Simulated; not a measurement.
# Ca: other elements on the same sites

Program: an electronic-structure code. Level of theory: DFT PBE, scalar-relativistic, plane waves, PAW. These are calculated values, not measurements.

### Step 1. The system as given

Symmetry: I4/mmm, No. 139, tetragonal system. The conventional cell has a = 4.391 Å, b = 4.391 Å, c = 4.370 Å, α = 90.00°, β = 90.00°, γ = 90.00°. Ca (site symmetry 4/mmm) is surrounded by 8 Ca at 3.80 Å.

Structure file:

```
Ca
1.0
    -2.19568    2.19568    2.18493
     2.19568   -2.19568    2.18493
     2.19568    2.19568   -2.18493
Ca
1
Direct
  0.50000 0.50000 0.00000
```

It goes back to a database entry, which need not be the stable form.

This cell was relaxed beforehand with the same method: volume 42.13 Å³/atom, gap on the mesh none (metal).

### Step 2. Ca → Sc: the starting cell

The start of Sc: fractional positions of relaxed Ca, cell scaled by 0.976 to suit the new radii.

### Step 3. A first look on a coarse mesh (Sc)

File input.yaml:

```yaml
crystal:
  lattice:
    - [-2.1430899237, 2.1430899237, 2.1325941156]
    - [2.1430899237, -2.1430899237, 2.1325941156]
    - [2.1430899237, 2.1430899237, -2.1325941156]
  atoms:
    - { symbol: Sc, position: [0.5, 0.5, 0.0] }
basis:
  ecutwfc: 420
kpoints:
  mp_grid: { grid: [6, 6, 6] }
hamiltonian:
  xc: pbe
scf:
  occupations: { method: gaussian, width: 0.1 }
output:
  forces: true
  stress: true
  eigenvalues: true
```

Q: Estimate wall time and peak memory on 1 thread of an Arm CPU, shared host.

About 1.2 s, with a peak of 0.26 GiB.
